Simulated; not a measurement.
# HfC5: a trial structure relaxed, part 2 of 3

Aim: relax a trial structure of HfC5 and see where it ends.

DFT PBE, scalar-relativistic, plane waves, PAW. Earlier steps stand in the parts before.

### 3 A loose first relaxation

Contents of input.yaml:

```yaml
crystal:
  lattice:
    - [0.0, 3.56478786, 3.56478786]
    - [3.56478786, 0.0, 3.56478786]
    - [3.56478786, 3.56478786, 0.0]
  atoms:
    - { symbol: Hf, position: [0.75, 0.75, 0.75] }
    - { symbol: C, position: [0.0, 0.0, 0.0] }
    - { symbol: C, position: [0.42796219, 0.42796219, 0.42796219] }
    - { symbol: C, position: [0.42796219, 0.42796219, 0.71611343] }
    - { symbol: C, position: [0.42796219, 0.71611343, 0.42796219] }
    - { symbol: C, position: [0.71611343, 0.42796219, 0.42796219] }
basis:
  ecutwfc: 420
kpoints:
  mp_grid: { grid: [4, 4, 4] }
hamiltonian:
  xc: pbe
scf:
  occupations: { method: gaussian, width: 0.1 }
  lower_state_search: "off"
output:
  forces: true
  stress: true
  eigenvalues: true
relax:
  adjacent_minimum: "off"
  f_tol: 0.04
  max_steps: 70
  cell: { stress_tol: 0.4 }
```

Started as:

```console
> dft run input.yaml --threads 1 --pin off --max-ram 2560MiB --backend cpu --events-out ev --progress --plain --runs-dir out
```

Log:

```text
Warning: RAYON_NUM_THREADS=1 ignored (pool sized by the plan → 1); use --threads N
Engine: dft, x86_64-unknown-linux-gnu
Pseudopotentials: kind: paw
Pseudopotential: Hf, paw, valence charge 26, recommended cutoff 420 eV (normal), Hf.paw
Pseudopotential: C, paw, valence charge 4, recommended cutoff 420 eV (normal), C.paw
Functional definition: PBE
  parameter kappa = 0.804
  parameter beta = 0.06672455060314922
  exchange = pbe_x(kappa = kappa, mu = beta*pi^2/3)
  correlation = pbe_c(beta = beta)
Crystal: 6 atoms, lattice volume = 90.601 Å³
Basis set: ecut = 420 eV, 1807 PW (Γ), exchange–correlation on 72×72×72 points (8 copies of the dense FFT grid, shifted against one another)
Bands: 29, of which v1, the nominal top of the filled ones, is band 23 counted from 1 (22 counted from 0)
Symmetry: 24 space group operations
Space group: F-43m (ITA 216), of the structure as read, at distance tolerance 4.5e-5 Å
k-points: 8 of 64 (time reversal used)
Non-local potential: Hf, projectors of the file, l = 0: 3, l = 1: 2, l = 2: 2, l = 3: 3
Non-local potential: C, projectors of the file, l = 0: 2, l = 1: 2, l = 2: 1
PAW form: soft (Blöchl's): semilocal exchange-correlation on the pseudo side does not see the compensation charge
PAW one-centre angular grid: Hf, 590 points (default); XC on 64 Gauss nodes
PAW one-centre angular grid: C, 110 points (default); XC on 64 Gauss nodes
Initial density: superposition of atomic densities (neutral atoms: chi_scale 0, normalization atom), corrected by the library's trained network
Initial wavefunctions: pseudopotential atomic-orbital guess
Functional: x = pbe(κ = 0.804, μ = 0.2195149727645171), c = pbe(β = 0.06672455060314922)
SCF iter   1: F=—  HF=-16957.837736 eV  |F-HF|=—  |Δ(HF+E_count)|=         —  Δρ=3.92e-2  dr2=3.67e0  ethr=1.77e-3  ⟨swp⟩=5.9  Hψ=961  notcnv=0
preconditioner: auto → LDOS  [insulator: Δε(μ)=0.152 eV  Ē_g=10.707 eV  σ=0.100 eV  W_gap=0.69  n_scr=14 (ndim 8)  ℏωp=24.0 eV  f_vac=0.043  D(μ)=4.25/eV (n_scr^D=26)  ε∞_Penn≈6.0  β→1.0]
SCF iter   2: F=—  HF=-16957.348085 eV  |F-HF|=—  |Δ(HF+E_count)|=   4.90e-1  Δρ=1.63e-2  dr2=4.39e-1  ethr=1.77e-3  ⟨swp⟩=3.2  Hψ=500  notcnv=0  defer=2
SCF iter   3: F=—  HF=-16957.325813 eV  |F-HF|=—  |Δ(HF+E_count)|=   2.23e-2  Δρ=7.25e-3  dr2=1.13e-1  ethr=9.54e-4  ⟨swp⟩=2.0  Hψ=420  notcnv=0  defer=2
SCF iter   4: F=—  HF=-16957.314480 eV  |F-HF|=—  |Δ(HF+E_count)|=   1.13e-2  Δρ=3.14e-3  dr2=1.56e-2  ethr=2.46e-4  ⟨swp⟩=2.0  Hψ=430  notcnv=0  defer=2
SCF iter   5: F=—  HF=-16957.309067 eV  |F-HF|=—  |Δ(HF+E_count)|=   5.41e-3  Δρ=1.39e-3  dr2=3.77e-3  ethr=3.39e-5  ⟨swp⟩=2.0  Hψ=354  notcnv=0  defer=2
SCF iter   6: F=—  HF=-16957.308680 eV  |F-HF|=—  |Δ(HF+E_count)|=   3.87e-4  Δρ=6.02e-4  dr2=7.06e-4  ethr=8.19e-6  ⟨swp⟩=2.6  Hψ=435  notcnv=0  defer=2
SCF iter   7: F=—  HF=-16957.308620 eV  |F-HF|=—  |Δ(HF+E_count)|=   6.02e-5  Δρ=1.35e-4  dr2=2.35e-5  ethr=1.54e-6  ⟨swp⟩=1.8  Hψ=236  notcnv=0  defer=2
SCF iter   8: F=—  HF=-16957.308618 eV  |F-HF|=—  |Δ(HF+E_count)|=   2.13e-6  Δρ=4.44e-5  dr2=1.79e-6  ethr=5.10e-8  ⟨swp⟩=2.0  Hψ=322  notcnv=0  defer=2
SCF iter   9: F=-16957.308618 eV  HF=-16957.308618 eV  |F-HF|=2.70e-8  |Δ(HF+E_count)|=   5.20e-7  Δρ=8.36e-6  dr2=9.53e-8  ethr=2.17e-10  ⟨swp⟩=4.1  Hψ=1041  notcnv=0
SCF 1 converged in 9 iterations: F = -16957.308618 eV  dr2 = 9.53e-8
relax step   1: F+E_penalty+E_count = -16957.30861809 eV  Δ(F+E_penalty+E_count) = +0.000e0 eV  max|allowed force component| = 3.890e0 eV/Å  Δτ_max = 0.0000 Å  P = -9.583 GPa  Ω = 90.601 Å³  (9 SCF iters, dr2 threshold 1.00e-7 eV, accepted)
Crystal: 6 atoms, lattice volume = 78.152 Å³
Basis set: ecut = 420 eV, 1471 PW (Γ), exchange–correlation on 72×72×72 points (8 copies of the dense FFT grid, shifted against one another)
Initial density: handed on by an earlier stage of this run
Initial wavefunctions: those handed on with the density
iter 1 solved again at ethr=4.97e-4 eV; its pass at ethr=3.10e-3 eV (dr2=2.29e-1 eV) is discarded
SCF iter   1: F=—  HF=-16959.775089 eV  |F-HF|=—  |Δ(HF+E_count)|=         —  Δρ=1.39e-2  dr2=2.28e-1  ethr=4.97e-4  ⟨swp⟩=1.0  Hψ=1212  notcnv=0
preconditioner: auto → Kerker (q_TF=auto, 2.498 Å⁻¹)  [metal: Δε(μ)=0.034 eV  Ē_g=10.955 eV  σ=0.100 eV  W_gap=0.19  n_scr=14 (ndim 8)  ℏωp=25.9 eV  f_vac=0.003  D(μ)=8.41/eV (n_scr^D=112)]
SCF iter   2: F=—  HF=-16959.745985 eV  |F-HF|=—  |Δ(HF+E_count)|=   2.91e-2  Δρ=7.93e-3  dr2=7.43e-2  ethr=4.96e-4  ⟨swp⟩=1.0  Hψ=232  notcnv=0
SCF iter   3: F=—  HF=-16959.731650 eV  |F-HF|=—  |Δ(HF+E_count)|=   1.43e-2  Δρ=1.12e-3  dr2=1.42e-3  ethr=1.61e-4  ⟨swp⟩=2.2  Hψ=332  notcnv=0
SCF iter   4: F=—  HF=-16959.731099 eV  |F-HF|=—  |Δ(HF+E_count)|=   5.51e-4  Δρ=6.95e-4  dr2=3.49e-4  ethr=3.09e-6  ⟨swp⟩=2.0  Hψ=420  notcnv=0
SCF iter   5: F=—  HF=-16959.731178 eV  |F-HF|=—  |Δ(HF+E_count)|=   7.91e-5  Δρ=2.10e-4  dr2=4.78e-5  ethr=7.59e-7  ⟨swp⟩=2.0  Hψ=380  notcnv=0
SCF iter   6: F=—  HF=-16959.731196 eV  |F-HF|=—  |Δ(HF+E_count)|=   1.80e-5  Δρ=5.87e-5  dr2=5.04e-6  ethr=1.04e-7  ⟨swp⟩=2.0  Hψ=316  notcnv=0
SCF iter   7: F=—  HF=-16959.731198 eV  |F-HF|=—  |Δ(HF+E_count)|=   2.16e-6  Δρ=2.05e-5  dr2=7.43e-7  ethr=1.30e-9  ⟨swp⟩=5.6  Hψ=1006  notcnv=0
SCF iter   8: F=-16959.731198 eV  HF=-16959.731198 eV  |F-HF|=7.32e-9  |Δ(HF+E_count)|=   1.43e-7  Δρ=6.00e-6  dr2=3.91e-8  ethr=1.30e-9  ⟨swp⟩=4.1  Hψ=784  notcnv=0
SCF 2 converged in 8 iterations: F = -16959.731198 eV  dr2 = 3.91e-8
relax step   2: F+E_penalty+E_count = -16959.73119823 eV  Δ(F+E_penalty+E_count) = -2.423e0 eV  max|allowed force component| = 2.649e0 eV/Å  Δτ_max = 0.0706 Å  P = -11.938 GPa  Ω = 78.152 Å³  energy of the carried Pulay correction = +2.057e-2 eV  (8 SCF iters, dr2 threshold 6.00e-7 eV, accepted)
Crystal: 6 atoms, lattice volume = 66.858 Å³
Basis set: ecut = 420 eV, 1291 PW (Γ), exchange–correlation on 72×72×72 points (8 copies of the dense FFT grid, shifted against one another)
iter 1 solved again at ethr=8.25e-4 eV; its pass at ethr=3.10e-3 eV (dr2=3.79e-1 eV) is discarded
SCF iter   1: F=—  HF=-16961.682540 eV  |F-HF|=—  |Δ(HF+E_count)|=         —  Δρ=1.75e-2  dr2=3.75e-1  ethr=8.25e-4  ⟨swp⟩=1.0  Hψ=1205  notcnv=0
preconditioner: auto → none  [insulator: Δε(μ)=0.135 eV  Ē_g=11.362 eV  σ=0.100 eV  W_gap=0.63  n_scr=14 (ndim 8)  ℏωp=28.0 eV  f_vac=0.000  D(μ)=5.77/eV (n_scr^D=64)  ε∞_Penn≈7.1]
SCF iter   2: F=—  HF=-16961.619462 eV  |F-HF|=—  |Δ(HF+E_count)|=   6.31e-2  Δρ=7.33e-3  dr2=4.85e-2  ethr=8.14e-4  ⟨swp⟩=2.0  Hψ=289  notcnv=0
SCF iter   3: F=—  HF=-16961.609550 eV  |F-HF|=—  |Δ(HF+E_count)|=   9.91e-3  Δρ=1.22e-3  dr2=1.17e-3  ethr=1.05e-4  ⟨swp⟩=2.0  Hψ=303  notcnv=0
SCF iter   4: F=—  HF=-16961.609401 eV  |F-HF|=—  |Δ(HF+E_count)|=   1.50e-4  Δρ=4.89e-4  dr2=7.92e-5  ethr=2.54e-6  ⟨swp⟩=2.0  Hψ=415  notcnv=0
SCF iter   5: F=—  HF=-16961.609398 eV  |F-HF|=—  |Δ(HF+E_count)|=   3.11e-6  Δρ=1.15e-4  dr2=3.92e-6  ethr=1.72e-7  ⟨swp⟩=2.0  Hψ=402  notcnv=0
SCF iter   6: F=-16961.609399 eV  HF=-16961.609399 eV  |F-HF|=4.93e-7  |Δ(HF+E_count)|=   1.18e-6  Δρ=4.50e-5  dr2=4.65e-7  ethr=1.30e-9  ⟨swp⟩=6.4  Hψ=1077  notcnv=0
SCF 3 converged in 6 iterations: F = -16961.609399 eV  dr2 = 4.65e-7
relax step   3: F+E_penalty+E_count = -16961.60939924 eV  Δ(F+E_penalty+E_count) = -1.878e0 eV  max|allowed force component| = 1.289e0 eV/Å  Δτ_max = 0.0822 Å  P = -10.087 GPa  Ω = 66.858 Å³  energy of the carried Pulay correction = +4.206e-2 eV  (6 SCF iters, dr2 threshold 6.00e-7 eV, accepted)
Crystal: 6 atoms, lattice volume = 56.569 Å³
Basis set: ecut = 420 eV, 1067 PW (Γ), exchange–correlation on 72×72×72 points (8 copies of the dense FFT grid, shifted against one another)
iter 1 solved again at ethr=7.70e-4 eV; its pass at ethr=3.10e-3 eV (dr2=3.54e-1 eV) is discarded
SCF iter   1: F=—  HF=-16962.371682 eV  |F-HF|=—  |Δ(HF+E_count)|=         —  Δρ=1.79e-2  dr2=3.51e-1  ethr=7.70e-4  ⟨swp⟩=1.0  Hψ=1232  notcnv=0
preconditioner: auto → none  [insulator: Δε(μ)=0.136 eV  Ē_g=14.945 eV  σ=0.100 eV  W_gap=0.63  n_scr=14 (ndim 8)  ℏωp=32.7 eV  f_vac=0.000  D(μ)=2.94/eV (n_scr^D=26)  ε∞_Penn≈5.8]
SCF iter   2: F=—  HF=-16962.305470 eV  |F-HF|=—  |Δ(HF+E_count)|=   6.62e-2  Δρ=6.89e-3  dr2=3.02e-2  ethr=7.62e-4  ⟨swp⟩=2.0  Hψ=322  notcnv=0
SCF iter   3: F=—  HF=-16962.298361 eV  |F-HF|=—  |Δ(HF+E_count)|=   7.11e-3  Δρ=1.91e-3  dr2=2.32e-3  ethr=6.57e-5  ⟨swp⟩=2.2  Hψ=352  notcnv=0
SCF iter   4: F=—  HF=-16962.297875 eV  |F-HF|=—  |Δ(HF+E_count)|=   4.86e-4  Δρ=6.69e-4  dr2=1.10e-4  ethr=5.05e-6  ⟨swp⟩=2.0  Hψ=406  notcnv=0
SCF iter   5: F=—  HF=-16962.297832 eV  |F-HF|=—  |Δ(HF+E_count)|=   4.23e-5  Δρ=1.83e-4  dr2=7.63e-6  ethr=2.39e-7  ⟨swp⟩=2.0  Hψ=400  notcnv=0
SCF iter   6: F=—  HF=-16962.297833 eV  |F-HF|=—  |Δ(HF+E_count)|=   2.56e-7  Δρ=5.84e-5  dr2=6.49e-7  ethr=1.30e-9  ⟨swp⟩=6.6  Hψ=1093  notcnv=0
SCF iter   7: F=-16962.297833 eV  HF=-16962.297833 eV  |F-HF|=1.74e-8  |Δ(HF+E_count)|=   6.06e-7  Δρ=5.50e-6  dr2=2.45e-8  ethr=1.30e-9  ⟨swp⟩=5.2  Hψ=938  notcnv=0
SCF 4 converged in 7 iterations: F = -16962.297833 eV  dr2 = 2.45e-8
relax step   4: F+E_penalty+E_count = -16962.29783331 eV  Δ(F+E_penalty+E_count) = -6.884e-1 eV  max|allowed force component| = 3.930e-1 eV/Å  Δτ_max = 0.0776 Å  P = +4.054 GPa  Ω = 56.569 Å³  energy of the carried Pulay correction = +6.450e-2 eV  (7 SCF iters, dr2 threshold 6.00e-7 eV, accepted)
Crystal: 6 atoms, lattice volume = 57.523 Å³
Basis set: ecut = 420 eV, 1139 PW (Γ), exchange–correlation on 72×72×72 points (8 copies of the dense FFT grid, shifted against one another)
iter 1 solved again at ethr=5.95e-5 eV; its pass at ethr=3.10e-3 eV (dr2=2.74e-2 eV) is discarded
SCF iter   1: F=—  HF=-16962.324097 eV  |F-HF|=—  |Δ(HF+E_count)|=         —  Δρ=5.41e-3  dr2=2.79e-2  ethr=5.95e-5  ⟨swp⟩=1.5  Hψ=1038  notcnv=0
preconditioner: auto → Kerker (q_TF=auto, 2.629 Å⁻¹)  [metal: Δε(μ)=0.089 eV  Ē_g=14.767 eV  σ=0.100 eV  W_gap=0.46  n_scr=14 (ndim 8)  ℏωp=32.5 eV  f_vac=0.000  D(μ)=4.12/eV (n_scr^D=58)]
SCF iter   2: F=—  HF=-16962.320010 eV  |F-HF|=—  |Δ(HF+E_count)|=   4.09e-3  Δρ=3.00e-3  dr2=9.26e-3  ethr=5.95e-5  ⟨swp⟩=1.0  Hψ=232  notcnv=0
SCF iter   3: F=—  HF=-16962.317553 eV  |F-HF|=—  |Δ(HF+E_count)|=   2.46e-3  Δρ=3.15e-4  dr2=9.58e-5  ethr=2.01e-5  ⟨swp⟩=2.0  Hψ=317  notcnv=0
SCF iter   4: F=—  HF=-16962.317544 eV  |F-HF|=—  |Δ(HF+E_count)|=   9.39e-6  Δρ=1.03e-4  dr2=4.74e-6  ethr=2.08e-7  ⟨swp⟩=2.0  Hψ=388  notcnv=0
SCF iter   5: F=—  HF=-16962.317544 eV  |F-HF|=—  |Δ(HF+E_count)|=   8.80e-7  Δρ=4.02e-5  dr2=9.78e-7  ethr=1.03e-8  ⟨swp⟩=2.0  Hψ=412  notcnv=0
SCF iter   6: F=—  HF=-16962.317544 eV  |F-HF|=—  |Δ(HF+E_count)|=   2.93e-7  Δρ=1.60e-5  dr2=2.71e-7  ethr=1.30e-9  ⟨swp⟩=5.0  Hψ=1018  notcnv=0
SCF iter   7: F=-16962.317544 eV  HF=-16962.317544 eV  |F-HF|=2.36e-8  |Δ(HF+E_count)|=   2.06e-7  Δρ=6.32e-6  dr2=4.11e-8  ethr=5.89e-10  ⟨swp⟩=3.9  Hψ=735  notcnv=0
SCF 5 converged in 7 iterations: F = -16962.317544 eV  dr2 = 4.11e-8
relax step   5: F+E_penalty+E_count = -16962.31754396 eV  Δ(F+E_penalty+E_count) = -1.971e-2 eV  max|allowed force component| = 3.466e-2 eV/Å  Δτ_max = 0.0111 Å  P = -0.470 GPa  Ω = 57.523 Å³  energy of the carried Pulay correction = +6.229e-2 eV  (7 SCF iters, dr2 threshold 6.00e-7 eV, accepted)
Crystal: 6 atoms, lattice volume = 57.392 Å³
iter 1 solved again at ethr=4.04e-7 eV; its pass at ethr=3.10e-3 eV (dr2=1.86e-4 eV) is discarded
SCF iter   1: F=—  HF=-16962.318150 eV  |F-HF|=—  |Δ(HF+E_count)|=         —  Δρ=4.47e-4  dr2=1.89e-4  ethr=4.04e-7  ⟨swp⟩=2.0  Hψ=1081  notcnv=0
preconditioner: auto → Kerker (q_TF=auto, 2.630 Å⁻¹)  [metal: Δε(μ)=0.098 eV  Ē_g=14.781 eV  σ=0.100 eV  W_gap=0.50  n_scr=14 (ndim 8)  ℏωp=32.5 eV  f_vac=0.000  D(μ)=3.92/eV (n_scr^D=50)]
SCF iter   2: F=—  HF=-16962.318123 eV  |F-HF|=—  |Δ(HF+E_count)|=   2.73e-5  Δρ=2.55e-4  dr2=6.61e-5  ethr=4.04e-7  ⟨swp⟩=1.0  Hψ=232  notcnv=0
SCF iter   3: F=—  HF=-16962.318106 eV  |F-HF|=—  |Δ(HF+E_count)|=   1.73e-5  Δρ=2.88e-5  dr2=6.49e-7  ethr=1.44e-7  ⟨swp⟩=2.0  Hψ=319  notcnv=0
iter 4 did not close the SCF: its close was put off for the readings that it lacked (scf_convergence_deferred on its scf_iter line)
SCF iter   4: F=-16962.318106 eV  HF=-16962.318106 eV  |F-HF|=9.65e-8  |Δ(HF+E_count)|=   5.65e-8  Δρ=8.86e-6  dr2=4.60e-8  ethr=1.41e-9  ⟨swp⟩=2.0  Hψ=386  notcnv=0
iter 5 did not close the SCF: its close was put off for the readings that it lacked (scf_convergence_deferred on its scf_iter line)
SCF iter   5: F=-16962.318106 eV  HF=-16962.318106 eV  |F-HF|=5.38e-8  |Δ(HF+E_count)|=   9.32e-9  Δρ=7.32e-6  dr2=2.39e-8  ethr=9.99e-11  ⟨swp⟩=2.0  Hψ=421  notcnv=0
SCF iter   6: F=-16962.318106 eV  HF=-16962.318106 eV  |F-HF|=3.86e-10  |Δ(HF+E_count)|=   1.72e-8  Δρ=1.99e-6  dr2=3.36e-9  ethr=5.19e-11  ⟨swp⟩=1.9  Hψ=676  notcnv=0
SCF 6 converged in 6 iterations: F = -16962.318106 eV  dr2 = 3.36e-9
relax step   6: F+E_penalty+E_count = -16962.31810573 eV  Δ(F+E_penalty+E_count) = -5.618e-4 eV  max|allowed force component| = 2.074e-4 eV/Å  Δτ_max = 0.0007 Å  P = +0.014 GPa  Ω = 57.392 Å³  energy of the carried Pulay correction = +6.259e-2 eV  (6 SCF iters, dr2 threshold 5.52e-7 eV, accepted)
Basis set: ecut = 420 eV, 1139 PW (Γ), exchange–correlation on 60×60×60 points (8 copies of the dense FFT grid, shifted against one another)
Initial wavefunctions: pseudopotential atomic-orbital guess (no wavefunctions were taken with the density)
iter 1 solved again at ethr=1.76e-7 eV; its pass at ethr=3.10e-3 eV (dr2=8.09e-5 eV) is discarded
SCF iter   1: F=—  HF=-16962.301099 eV  |F-HF|=—  |Δ(HF+E_count)|=         —  Δρ=7.00e-4  dr2=4.00e-5  ethr=1.76e-7  ⟨swp⟩=3.1  Hψ=1460  notcnv=0
preconditioner: auto → Kerker (q_TF=auto, 2.630 Å⁻¹)  [metal: Δε(μ)=0.097 eV  Ē_g=14.781 eV  σ=0.100 eV  W_gap=0.49  n_scr=14 (ndim 8)  ℏωp=32.5 eV  f_vac=0.000  D(μ)=3.93/eV (n_scr^D=50)]
SCF iter   2: F=—  HF=-16962.301160 eV  |F-HF|=—  |Δ(HF+E_count)|=   6.12e-5  Δρ=3.94e-4  dr2=1.47e-5  ethr=8.69e-8  ⟨swp⟩=2.2  Hψ=416  notcnv=0
SCF iter   3: F=—  HF=-16962.301194 eV  |F-HF|=—  |Δ(HF+E_count)|=   3.38e-5  Δρ=2.01e-4  dr2=3.28e-6  ethr=3.20e-8  ⟨swp⟩=3.0  Hψ=479  notcnv=0
SCF iter   4: F=—  HF=-16962.301201 eV  |F-HF|=—  |Δ(HF+E_count)|=   6.58e-6  Δρ=1.03e-5  dr2=3.86e-8  ethr=7.12e-9  ⟨swp⟩=2.0  Hψ=391  notcnv=0
SCF iter   5: F=—  HF=-16962.301201 eV  |F-HF|=—  |Δ(HF+E_count)|=   3.53e-8  Δρ=3.01e-6  dr2=3.01e-9  ethr=8.38e-11  ⟨swp⟩=2.0  Hψ=422  notcnv=0
SCF iter   6: F=-16962.301201 eV  HF=-16962.301201 eV  |F-HF|=4.73e-11  |Δ(HF+E_count)|=  5.82e-11  Δρ=6.37e-7  dr2=2.38e-10  ethr=6.55e-12  ⟨swp⟩=4.4  Hψ=827  notcnv=0
SCF 7 converged in 6 iterations: F = -16962.301201 eV  dr2 = 2.38e-10
relax step   7: F+E_penalty+E_count = -16962.30120067 eV  Δ(F+E_penalty+E_count) = +1.691e-2 eV  max|allowed force component| = 9.927e-4 eV/Å  Δτ_max = 0.0000 Å  P = -0.357 GPa  Ω = 57.392 Å³  stress off target by 3.57e-1 GPa  SCF on the basis re-selected at this cell (its energy is not comparable with the rows above)  (6 SCF iters)
basis re-selected at this cell: Δ(F+E_penalty+E_count) = +1.691e-2 eV, ΔP = -0.371 GPa vs the last step (what re-selecting the basis moved, of the pressure what is left beyond the Pulay correction that the steps carried, after the strain that the cell walked since its last selection, with what the two solves' SCF thresholds leave and, on support functions, any second-order correction that the steps lacked; it is no measure of the basis error at this ecutwfc). The dense FFT grid was sized anew with the basis: this SCF ran on 30×30×30 points, the steps before it on 36×36×36, so part of this shift can come from that change (see relax.cell in the input reference). This SCF's stress stands 3.57e-1 GPa from its target on what of the cell is left free (relax.cell.stress_tol is 4.00e-1 GPa) and its largest allowed force component is 9.93e-4 eV/Å (relax.f_tol is 4.00e-2 eV/Å): within both
SCF converged after 6 iterations
Free energy (F): -16962.301201 eV
Harris-Foulkes:  -16962.301201 eV  (|F-HF|=4.73e-11)
Internal energy: -16962.281559 eV  (E = F + TS)
E sigma→0 (E₀):  -16962.291380 eV
Entropy (-TS):   -0.019642 eV (-3.274 meV/atom)
Fermi energy:    13.762653 eV
--- Per-component energies (eV) ---
  E_band       = -26.423422
  E_kinetic    = 841.117760
  E_local      = -6478.599599  (includes V_loc(G=0)·N_el)
  E_nonlocal   = -1105.310164
  E_hartree    = 2935.052996
  E_xc         = -534.610127
  E_vxc        = -556.558196  (∫ρ·V_xc dr)
  E_paw        = -7415.700706  (= ΣΔE_a)
  E_vpaw       = 1402.821675  (= ΣTr[D̂ρ^β])
  E_aug_tail   = 0.000022  (compensation charges beyond the density's cutoff)
  E_ewald      = -5204.231740
  E_smearing   = -0.019642  (= −TS)
  E_closure    = -0.000000  (closes the sum)
  Σ components = -16962.301201   (vs F -16962.301201, Δ=0.00e0)
--- Forces (eV/Å), atoms counted from 1 ---
  atom   1  Hf     0.00000000    -0.00000000    -0.00000000
  atom   2  C     -0.00000000     0.00000000     0.00000000
  atom   3  C      0.00099267     0.00099267     0.00099267
  atom   4  C     -0.00099267    -0.00099267     0.00099267
  atom   5  C     -0.00099267     0.00099267    -0.00099267
  atom   6  C      0.00099267    -0.00099267    -0.00099267
  max |Σ_I F_I| component: 1.24e-15 eV/Å
--- Stress (GPa, compression-positive) ---
       -0.356536       0.000000       0.000000
        0.000000      -0.356536      -0.000000
        0.000000      -0.000000      -0.356536
  P = ⅓ Tr σ = -0.3565 GPa (-3.565 kbar)
--- Band table (eV; the first three rows and the last of 8) ---
  k-point 0: bands = ["-49.0073", "-17.6509", "-17.6509", "-17.6509", "-7.2820", "1.0124", "1.0191", "1.0191", "1.0191", "1.0403", "1.0403", "1.0403", "2.9278", "3.6412", "3.6412", "3.6412", "9.1966", "9.4558", "9.4558", "10.7799", "10.7799", "10.7799", "12.8547", "12.8547", "12.8547", "19.1501", "19.1501", "19.4304", "19.4304"]
  k-point 1: bands = ["-49.0069", "-17.6854", "-17.6557", "-17.6557", "-7.1375", "1.0120", "1.0201", "1.0201", "1.0299", "1.0359", "1.0359", "1.0406", "1.8566", "3.7290", "3.7290", "5.2502", "8.0866", "8.8799", "8.8799", "10.7011", "11.3760", "11.3760", "13.6808", "13.6808", "13.8176", "17.5260", "17.5260", "18.5737", "19.2870"]
  k-point 2: bands = ["-49.0065", "-17.7194", "-17.6604", "-17.6604", "-6.9952", "1.0050", "1.0176", "1.0176", "1.0310", "1.0360", "1.0360", "1.0409", "1.5314", "3.8005", "3.8005", "6.1685", "6.8762", "8.7218", "8.7218", "11.3994", "11.3994", "11.4200", "14.4504", "14.9321", "14.9321", "16.4094", "16.4094", "17.5257", "19.1530"]
  k-point 7: bands = ["-49.0063", "-17.7089", "-17.6865", "-17.6736", "-6.9064", "0.9844", "1.0172", "1.0287", "1.0318", "1.0328", "1.0335", "1.0428", "2.8275", "2.8322", "2.8689", "4.8274", "8.6376", "8.9093", "10.6128", "11.2097", "11.6883", "12.9356", "13.1539", "13.2382", "14.7095", "15.8915", "16.0997", "17.7325", "18.1158"]
--- Relaxed structure (6 steps of the walk, 6 accepted, 1 SCFs on fresh bases) ---
  F+E_penalty+E_count = -16962.30120067 eV   max|allowed force component| = 9.927e-4 eV/Å   (the final SCF, on the basis selected at the relaxed cell)
  cell:  # Å, volume = 57.3923 Å³
    - [1.4807620984210234e-33, 3.0615498078307115, 3.0615498078307115]
    - [3.0615498078307115, -2.2913674213693196e-33, 3.0615498078307115]
    - [3.0615498078307115, 3.0615498078307115, -2.673518173001729e-33]
  atoms:
    - { symbol: Hf, position: [0.7500000000000001, 0.7500000000000001, 0.7500000000000001] }
    - { symbol: C, position: [3.7003959141363646e-19, 4.486096416453006e-19, 8.110456798107238e-20] }
    - { symbol: C, position: [0.40845912137848106, 0.40845912137848106, 0.40845912137848106] }
    - { symbol: C, position: [0.40845912137848106, 0.40845912137848106, 0.7746226358645568] }
    - { symbol: C, position: [0.40845912137848106, 0.7746226358645568, 0.40845912137848106] }
    - { symbol: C, position: [0.7746226358645568, 0.40845912137848106, 0.40845912137848106] }
```

Wall time 19 s (1 thread of AMD EPYC 7R43 (Zen 3), shared host); peak memory 0.42 GiB.

Step by step:

```csv
step,energy from step 1 (eV/cell),largest force component (eV/Å),pressure (GPa),volume (Å³)
1,0.0000,3.8898,-9.58,90.60
2,-2.4226,2.6493,-11.94,78.15
3,-4.3008,1.2886,-10.09,66.86
4,-4.9892,0.3930,4.05,56.57
5,-5.0089,0.0347,-0.47,57.52
6,-5.0095,0.0002,0.01,57.39
7,-4.9926,0.0010,-0.36,57.39
```

Step 1 is the start. Step 7 repeats the geometry before it on a plane-wave basis chosen anew for that cell, so its energy need not be comparable with the rows above.

Lengths and angles in the start's conventional setting:

|  | before | after | change |
| --- | --- | --- | --- |
| a (Å) | 7.130 | 6.123 | -14.1 % |
| b (Å) | 7.130 | 6.123 | -14.1 % |
| c (Å) | 7.130 | 6.123 | -14.1 % |
| volume (Å³/atom) | 15.10 | 9.57 | -36.7 % |
| shortest distance (Å) | 1.453 | 1.585 | +9.1 % |
| space group (0.01 Å) | F-43m | F-43m | same |

The run keeps the 24 symmetry operations of the start, so it could not have lowered the symmetry.

(Continued in part 3 of 3.)
